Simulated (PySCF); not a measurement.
**C6H9F2N: a tour of settings**

Which settings matter for C6H9F2N (`C[C@H]1CCN=C1C(F)F`), and how do bad ones show?

The runs use PySCF 2.14.0, with density-fitted response routines of our own; the level of theory stands in each step. All values are computed, except where a source is named. Atoms are numbered from 0 throughout.

## 1. The molecule as given

18 atoms, charge 0, multiplicity 1; geometry from: GFN2-xTB.

Bonds of the start (Å): C0–C1 1.53, C1–C2 1.54, C2–C3 1.55, C3–N4 1.44, N4–C5 1.26, C5–C6 1.50, C6–F7 1.36, C6–F8 1.36, C5–C1 1.51, C0–H9 1.09, C0–H10 1.09, C0–H11 1.09, C1–H12 1.10, C2–H13 1.09, C2–H14 1.09, C3–H15 1.09, C3–H16 1.09, C6–H17 1.10.

## 2. J couplings: revPBE/pcseg-1 in dimethylsulfoxide

The job: settings as JSON, then the geometry in Å.

```
{"job": {"kind": "j", "xc": "revPBE", "basis": "pcseg-1", "solvent": "dimethylsulfoxide"}, "charge": 0, "multiplicity": 1}
C     -0.711011    -1.677589    -0.126159
C     -0.280977    -0.296217    -0.613192
C     -1.364929     0.788335    -0.465768
C     -0.671094     1.916637     0.334818
N      0.634783     1.439152     0.705212
C      0.833887     0.293346     0.218163
C      2.133256    -0.417737     0.457490
F      2.595628    -0.980124    -0.688023
F      1.979928    -1.439510     1.338192
H     -0.994420    -1.640684     0.923817
H      0.099268    -2.393423    -0.239776
H     -1.560829    -2.026251    -0.708477
H      0.066979    -0.380564    -1.648843
H     -2.219185     0.397844     0.085446
H     -1.714931     1.146961    -1.431236
H     -1.206512     2.189472     1.246243
H     -0.533848     2.828156    -0.251666
H      2.905246     0.258513     0.852102
```

Method: revPBE/pcseg-1 indirect spin-spin coupling, non-relativistic, IEF-PCM dimethylsulfoxide.

Launch:

```console
> OMP_NUM_THREADS=1 python probes_run.py task.json out
```

This one command runs all jobs of the session in turn.

Output:

```text
coarse grid: 15336 points
cycle   1  E = -488.0524229860  dE =  1.023e+00  |g| = 6.933e-01  |ddm| = 4.310e+00
cycle   2  E = -487.8532496688  dE =  1.992e-01  |g| = 1.233e+00  |ddm| = 1.641e+00
cycle   3  E = -488.1468926659  dE = -2.936e-01  |g| = 1.829e-01  |ddm| = 1.043e+00
cycle   4  E = -488.1530961289  dE = -6.203e-03  |g| = 8.933e-02  |ddm| = 2.268e-01
cycle   5  E = -488.1548320460  dE = -1.736e-03  |g| = 2.262e-02  |ddm| = 9.709e-02
cycle   6  E = -488.1549353457  dE = -1.033e-04  |g| = 5.932e-03  |ddm| = 2.541e-02
cycle   7  E = -488.1549430431  dE = -7.697e-06  |g| = 1.214e-03  |ddm| = 6.758e-03
final grid: 149800 points
cycle   8  E = -488.2379291082  dE = -6.151e-05  |g| = 1.377e-02  |ddm| = 5.371e-02
cycle   9  E = -488.2378675198  dE =  6.159e-05  |g| = 2.129e-02  |ddm| = 3.456e-02
cycle  10  E = -488.2379769008  dE = -1.094e-04  |g| = 1.971e-03  |ddm| = 2.150e-02
cycle  11  E = -488.2379775485  dE = -6.477e-07  |g| = 5.330e-04  |ddm| = 2.107e-03
cycle  12  E = -488.2379775926  dE = -4.409e-08  |g| = 2.675e-04  |ddm| = 6.884e-04
cycle  13  E = -488.2379776081  dE = -1.547e-08  |g| = 5.799e-05  |ddm| = 2.600e-04
cycle  14  E = -488.2379776087  dE = -6.836e-10  |g| = 1.625e-05  |ddm| = 6.167e-05
converged SCF energy = -488.2379776087

Indirect spin-spin couplings (Hz)
  i      j    bonds     total        FC       PSO       DSO        SD
  0 C    7 F    4      0.552     0.453     0.197     0.037    -0.134
  0 C    9 H    1    133.803   132.325     0.665     0.813         -
  0 C   10 H    1    132.033   130.518     0.691     0.824         -
  0 C   11 H    1    134.536   133.054     0.740     0.742         -
  0 C   12 H    2     -3.829    -3.902     0.104    -0.031         -
  0 C   13 H    3      7.099     6.961    -0.101     0.239         -
  0 C   14 H    3      2.043     2.125     0.150    -0.233         -
  0 C   15 H    4      0.828     0.880     0.111    -0.164         -
  0 C   16 H    4      2.716     2.817     0.236    -0.337         -
  0 C   17 H    4     -0.299    -0.191     0.244    -0.352         -
  1 C    7 F    3     -2.243    -1.614    -0.817     0.172     0.016
  1 C    8 F    3     -1.344    -0.884    -0.312     0.029    -0.177
  1 C    9 H    2     -2.302    -2.337    -0.007     0.043         -
  1 C   10 H    2     -1.662    -1.793     0.076     0.055         -
  1 C   11 H    2     -2.531    -2.626     0.083     0.013         -
  1 C   12 H    1    142.024   140.406     0.361     1.256         -
  1 C   13 H    2     -1.965    -2.004    -0.005     0.044         -
  1 C   14 H    2     -0.888    -0.878    -0.017     0.007         -
  1 C   15 H    3      0.799     0.932     0.150    -0.283         -
  1 C   16 H    3     -0.177    -0.083     0.122    -0.216         -
  1 C   17 H    3      1.984     2.074     0.259    -0.350         -
  2 C    9 H    3      2.110     2.117    -0.104     0.098         -
  2 C   10 H    3      9.125     9.249     0.229    -0.354         -
  2 C   11 H    3      1.665     1.621    -0.034     0.078         -
  2 C   12 H    2     -1.432    -1.401    -0.021    -0.011         -
  2 C   13 H    1    141.671   140.190     0.516     0.966         -
  2 C   14 H    1    142.766   141.293     0.549     0.923         -
  2 C   15 H    2      0.401     0.419     0.089    -0.107         -
  2 C   16 H    2      0.679     0.705     0.074    -0.101         -
  2 C   17 H    4      0.201     0.293     0.207    -0.299         -
  3 C    7 F    4      1.474     1.538     0.174    -0.232    -0.005
  3 C   12 H    3      0.497     0.609     0.096    -0.208         -
  3 C   13 H    2     -1.537    -1.528     0.021    -0.030         -
  3 C   14 H    2     -0.773    -0.769     0.056    -0.059         -
  3 C   15 H    1    149.034   147.906     0.162     0.966         -
  3 C   16 H    1    148.226   147.072     0.182     0.971         -
  3 C   17 H    4     -0.323    -0.268     0.188    -0.243         -
  4 N    7 F    3     -6.485    -6.435    -1.092     0.100     0.942
  4 N    8 F    3     -5.403    -6.033    -0.866     0.053     1.443
  4 N   11 H    4     -0.170    -0.184    -0.132     0.146         -
  4 N   12 H    3     -1.901    -2.052     0.024     0.127         -
  4 N   13 H    3     -0.029    -0.132    -0.013     0.117         -
  4 N   14 H    3     -0.335    -0.494     0.013     0.146         -
  4 N   15 H    2     -0.268    -0.437     0.159     0.010         -
  4 N   16 H    2      0.219     0.118     0.096     0.006         -
  4 N   17 H    3     -0.192    -0.299     0.210    -0.102         -
  5 C    7 F    2     33.921    32.503    -0.238     0.241     1.416
  5 C    8 F    2     20.334    21.544    -2.699     0.241     1.248
  5 C    9 H    3      1.850     1.709    -0.161     0.302         -
  5 C   10 H    3      0.951     0.965    -0.241     0.227         -
  5 C   11 H    3      6.978     7.067     0.188    -0.277         -
  5 C   12 H    2     -4.517    -4.582    -0.211     0.276         -
  5 C   13 H    3      1.072     1.233    -0.007    -0.154         -
  5 C   14 H    3      2.996     3.206     0.021    -0.231         -
  5 C   15 H    3      8.271     8.608     0.021    -0.359         -
  5 C   16 H    3      8.002     8.337    -0.022    -0.313         -
  5 C   17 H    2      5.252     5.366    -0.266     0.152         -
  6 C    7 F    1   -269.352  -270.430   -11.145     1.188    11.036
  6 C    8 F    1   -271.685  -274.363    -9.716     1.194    11.200
  6 C   11 H    4     -0.263    -0.172     0.167    -0.257         -
  6 C   12 H    3      0.136     0.116    -0.086     0.107         -
  6 C   14 H    4     -0.201    -0.149     0.184    -0.236         -
  6 C   15 H    4     -1.209    -1.151     0.153    -0.211         -
  6 C   16 H    4     -1.610    -1.561     0.144    -0.193         -
  6 C   17 H    1    194.443   193.847    -0.940     1.537         -
  7 F    8 F    2    342.169    97.939   154.446    -0.244    90.028
  7 F    9 H    5     -0.281    -0.029     0.624    -0.722    -0.154
  7 F   10 H    5      0.282     0.233    -1.040     1.185    -0.096
  7 F   11 H    5     -0.454    -0.122     0.369    -0.684    -0.017
  7 F   12 H    4      1.081     1.278    -1.337     1.220    -0.080
  7 F   13 H    5      0.404     0.786     0.664    -0.995    -0.051
  7 F   14 H    5     -0.154     0.082     0.414    -0.601    -0.049
  7 F   15 H    5      0.202     0.459     0.724    -1.147     0.166
  7 F   16 H    5      3.809     4.082     0.470    -0.696    -0.047
  7 F   17 H    2     51.023    54.277     0.581    -0.693    -3.141
  8 F    9 H    5      1.166     1.443    -1.300     0.923     0.100
  8 F   10 H    5      3.567     3.844    -1.884     1.554     0.053
  8 F   11 H    5      3.663     4.029     0.413    -0.847     0.068
  8 F   12 H    4     -2.948    -2.490     0.489    -0.778    -0.169
  8 F   13 H    5     -0.151     0.083     0.348    -0.517    -0.064
  8 F   14 H    5     -0.552    -0.151     0.734    -1.076    -0.059
  8 F   15 H    5      8.271     8.429     0.487    -0.585    -0.061
  8 F   16 H    5      6.484     6.511     0.832    -1.115     0.257
  8 F   17 H    2     52.347    55.608     0.574    -0.645    -3.191
  9 H   10 H    2    -11.177   -10.848     1.672    -2.002         -
  9 H   11 H    2    -10.841   -10.392     1.856    -2.305         -
  9 H   12 H    3      9.404    10.227     1.669    -2.493         -
  9 H   13 H    4      0.182    -0.332    -1.060     1.574         -
  9 H   14 H    4     -0.660    -0.213     0.921    -1.368         -
  9 H   16 H    5     -0.493    -0.099     0.831    -1.225         -
  9 H   17 H    5     -0.280     0.113     0.774    -1.167         -
 10 H   11 H    2    -11.718   -11.314     1.830    -2.234         -
 10 H   12 H    3      2.044     1.882    -0.082     0.244         -
 10 H   13 H    4     -0.259     0.156     0.940    -1.355         -
 10 H   14 H    4     -0.423     0.013     0.995    -1.431         -
 10 H   15 H    5     -0.233     0.139     0.777    -1.150         -
 10 H   16 H    5     -0.505    -0.078     0.927    -1.354         -
 10 H   17 H    5     -0.496     0.017     0.920    -1.433         -
 11 H   12 H    3      2.987     2.982     0.158    -0.154         -
 11 H   14 H    4     -0.287    -0.234     0.063    -0.116         -
 11 H   16 H    5     -0.427    -0.075     0.820    -1.172         -
 11 H   17 H    5     -0.429     0.090     1.103    -1.622         -
 12 H   13 H    3      4.408     5.094     1.299    -1.986         -
 12 H   14 H    3      7.539     7.227    -0.459     0.771         -
 12 H   15 H    4      3.013     3.655     1.286    -1.928         -
 12 H   16 H    4      2.142     2.356     0.373    -0.586         -
 12 H   17 H    4     -0.661    -0.229     0.862    -1.294         -
 13 H   14 H    2    -11.893   -11.540     1.707    -2.059         -
 13 H   15 H    3      6.589     6.341    -0.345     0.593         -
 13 H   16 H    3      3.995     4.709     1.342    -2.055         -
 13 H   17 H    5     -0.379     0.033     0.860    -1.272         -
 14 H   15 H    3      2.026     2.653     1.200    -1.826         -
 14 H   16 H    3      6.275     6.050    -0.276     0.501         -
 15 H   16 H    2    -16.149   -15.775     1.681    -2.055         -
 15 H   17 H    5     -0.212     0.050     0.598    -0.860         -
```

Wall time 26 s (1 thread of Arm Neoverse V1, shared host); peak memory 0.72 GiB.

The basis is not made for couplings: without tight functions at the nuclei these values are rough.

Beyond four bonds or across contacts, the largest of 1 Hz or more: F8–H15 8.3 Hz, F8–H16 6.5 Hz, F7–H16 3.8 Hz, F8–H11 3.7 Hz.

A choice of the couplings up to four bonds, sorted by the number of bonds, with means over like pairs; isotopes 13C, 19F, 1H, 15N:

| pair | bonds | J (Hz) | Fermi contact (Hz) | dihedral (°) |
| --- | --- | --- | --- | --- |
| C6–F8 | 1 | -271.7 | -274.4 | – |
| C6–F7 | 1 | -269.4 | -270.4 | – |
| C6–H17 | 1 | 194.4 | 193.8 | – |
| C3–H15 | 1 | 149.0 | 147.9 | – |
| C3–H16 | 1 | 148.2 | 147.1 | – |
| C2–H14 | 1 | 142.8 | 141.3 | – |
| C1–H12 | 1 | 142.0 | 140.4 | – |
| C2–H13 | 1 | 141.7 | 140.2 | – |
| C0–H9 | 1 | 133.5 | 132.0 | – |
| F7–F8 | 2 | 342.2 | 97.9 | – |
| F8–H17 | 2 | 52.3 | 55.6 | – |
| F7–H17 | 2 | 51.0 | 54.3 | – |
| C5–F7 | 2 | 33.9 | 32.5 | – |
| C5–F8 | 2 | 20.3 | 21.5 | – |
| H15–H16 | 2 | -16.1 | -15.8 | – |
| H13–H14 | 2 | -11.9 | -11.5 | – |
| H9–H10 | 2 | -11.2 | -10.9 | – |
| C5–H17 | 2 | 5.3 | 5.4 | – |
| C5–H15 | 3 | 8.3 | 8.6 | 126 |
| C5–H16 | 3 | 8.0 | 8.3 | -118 |
| H12–H14 | 3 | 7.5 | 7.2 | 10 |
| C0–H13 | 3 | 7.1 | 7.0 | 7 |
| H13–H15 | 3 | 6.6 | 6.3 | -6 |
| N4–F7 | 3 | -6.5 | -6.4 | -136 |
| H14–H16 | 3 | 6.3 | 6.0 | -8 |
| N4–F8 | 3 | -5.4 | -6.0 | 107 |
| H9–H12 | 3 | 4.8 | 5.0 | – |
| H12–H15 | 4 | 3.0 | 3.7 | – |
| F8–H12 | 4 | -2.9 | -2.5 | – |
| C0–H16 | 4 | 2.7 | 2.8 | – |
| H12–H16 | 4 | 2.1 | 2.4 | – |
| C6–H16 | 4 | -1.6 | -1.6 | – |
| C3–F7 | 4 | 1.5 | 1.5 | – |
| C6–H15 | 4 | -1.2 | -1.2 | – |
| F7–H12 | 4 | 1.1 | 1.3 | – |

Means hide unlike values in this fixed geometry: H9–H12 from 2.0 to 9.4 Hz. They hold only if the pairs exchange fast.

The spin-dipole term was solved for some atoms only; pairs without it lack that part.

The response was solved for the nuclei of F, H alone, so couplings that need other nuclei can be missing.

Quadrupole couplings from the field gradients of the same density:

| atom | isotope | eQq/h (MHz) | η |
| --- | --- | --- | --- |
| N4 | 14N | -4.561 | 0.34 |

## 3. Shielding tensors: OPBE/pcSseg-1

The job, as its differences from that of step 2:

```diff
@@ -1,2 +1,2 @@
-{"job": {"kind": "j", "xc": "revPBE", "basis": "pcseg-1", "solvent": "dimethylsulfoxide"}, "charge": 0, "multiplicity": 1}
+{"job": {"kind": "nmr", "xc": "OPBE", "basis": "pcSseg-1", "pop": false, "scf": {"conv": 0.01, "max_cycle": 86}}, "charge": 0, "multiplicity": 1}
 C     -0.711011    -1.677589    -0.126159
```

Method: GIAO OPBE/pcSseg-1 NMR shielding, non-relativistic, gas phase.

Output:

```text
final grid: 149800 points
cycle   1  E = -488.0870017192  dE =  1.031e+00  |g| = 7.709e-01  |ddm| = 3.829e+00
cycle   2  E = -487.8595866968  dE =  2.274e-01  |g| = 1.367e+00  |ddm| = 1.580e+00
cycle   3  E = -488.1924572387  dE = -3.329e-01  |g| = 2.130e-01  |ddm| = 1.025e+00
cycle   4  E = -488.2007524626  dE = -8.295e-03  |g| = 1.097e-01  |ddm| = 2.563e-01
cycle   5  E = -488.2033790404  dE = -2.627e-03  |g| = 2.912e-02  |ddm| = 1.196e-01
converged SCF energy = -488.2033790404

GIAO shielding tensors (ppm)
atom      isotropic    diamagn.    paramagn.     s11        s22        s33       span
  0 C      166.162     248.359     -82.197    151.868    163.651    182.967     31.099
  1 C      141.393     248.179    -106.787    113.627    145.668    164.882     51.255
  2 C      154.074     250.999     -96.926    121.624    160.306    180.291     58.667
  3 C      122.450     248.677    -126.227     84.192    120.381    162.777     78.585
  4 N     -106.216     328.335    -434.551   -418.341    -86.861    186.555    604.897
  5 C       15.670     262.656    -246.987    -74.436     28.819     92.627    167.063
  6 C       68.618     236.339    -167.721     51.372     74.384     80.097     28.725
  7 F      301.937     472.804    -170.867    203.191    331.030    371.588    168.397
  8 F      285.891     472.535    -186.643    187.106    308.548    362.019    174.913
  9 H       30.813      31.115      -0.302     28.265     28.479     35.696      7.431
 10 H       29.826      30.200      -0.374     24.881     29.272     35.325     10.444
 11 H       30.348      29.821       0.527     25.819     28.412     36.814     10.995
 12 H       28.322      32.436      -4.115     24.567     27.707     32.690      8.122
 13 H       30.189      31.806      -1.618     25.566     29.814     35.186      9.621
 14 H       29.348      31.100      -1.752     24.981     27.745     35.317     10.336
 15 H       27.174      29.432      -2.258     23.313     26.204     32.005      8.692
 16 H       27.308      29.272      -1.964     23.194     26.400     32.329      9.135
 17 H       24.758      26.473      -1.715     22.432     23.331     28.512      6.080
```

Wall time 29 s (1 thread of Arm Neoverse V1, shared host); peak memory 0.78 GiB.

A normal end doesn't make this result sound: the SCF threshold of 0.01 Eh is far too loose.

[end of part 1 of 2]
